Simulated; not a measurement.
# Tl2SiF6: the cost of one run

Method: DFT PBE, scalar-relativistic, plane waves, PAW.

### Step 1. The system as given

Symmetry: P-62m, No. 189, hexagonal system. The conventional cell has a = 6.984 Å, b = 6.984 Å, c = 3.624 Å, α = 90.00°, β = 90.00°, γ = 120.00°. Around Tl (site symmetry -6) lie 9 F at 2.74 to 2.81 Å. Around Si (site symmetry -62m) lie 9 F at 2.44 to 2.76 Å. F (site symmetry m2m) has 2 Si at 2.44 Å and 2 Tl at 2.74 Å as nearest neighbours. F (site symmetry m2m) has 1 Si at 2.76 Å and 4 Tl at 2.81 Å and 6 F at 3.01 to 3.16 Å as nearest neighbours.

Structure file:

```xyz
9
Lattice="6.9835 0.0000 0.0000 -3.4918 6.0479 0.0000 0.0000 0.0000 3.6239" Properties=species:S:1:pos:R:3 pbc="T T T"
Tl    0.0000    4.0319    0.0000
Tl    3.4918    2.0160    0.0000
Si    0.0000    0.0000    1.8119
F     1.6341    0.0000    0.0000
F     2.6747    4.6327    0.0000
F    -0.8171    1.4152    0.0000
F     4.2250    0.0000    1.8119
F     1.3792    2.3889    1.8119
F    -2.1125    3.6590    1.8119
```

This is candidate A: Sc6FeSb2 type (P-62m, No. 189).

(A quick probe on a coarse mesh, which set the mesh and smearing, is not shown.)

### Step 3. Coarse relaxation (candidate A)

Input file input.yaml:

```yaml
crystal:
  lattice:
    - [6.9835377138, 0.0, 0.0]
    - [-3.4917688569, 6.0479210684, 0.0]
    - [0.0, 0.0, 3.6238559924]
  atoms:
    - { symbol: Tl, position: [0.3333333333, 0.6666666667, 0.0] }
    - { symbol: Tl, position: [0.6666666667, 0.3333333333, 0.0] }
    - { symbol: Si, position: [0.0, 0.0, 0.5] }
    - { symbol: F, position: [0.234, 0.0, 0.0] }
    - { symbol: F, position: [0.766, 0.766, 0.0] }
    - { symbol: F, position: [0.0, 0.234, 0.0] }
    - { symbol: F, position: [0.605, 0.0, 0.5] }
    - { symbol: F, position: [0.395, 0.395, 0.5] }
    - { symbol: F, position: [0.0, 0.605, 0.5] }
basis:
  ecutwfc: 420
kpoints:
  mp_grid: { grid: [3, 3, 6] }
hamiltonian:
  xc: pbe
scf:
  occupations: { method: gaussian, width: 0.1 }
  lower_state_search: "off"
output:
  forces: true
  stress: true
  eigenvalues: true
relax:
  adjacent_minimum: "off"
  f_tol: 0.04
  max_steps: 70
  cell: { stress_tol: 0.4 }
```

On the command line:

```
$ dft run input.yaml --threads 1 --pin off --max-ram 2560MiB --backend cpu --events-out ev --progress --plain --runs-dir out
```

**Question.** How long does this run take on 1 thread of Arm Neoverse V1, shared host, and how much memory does it need?

About 3.8 min, with a peak of 0.38 GiB.
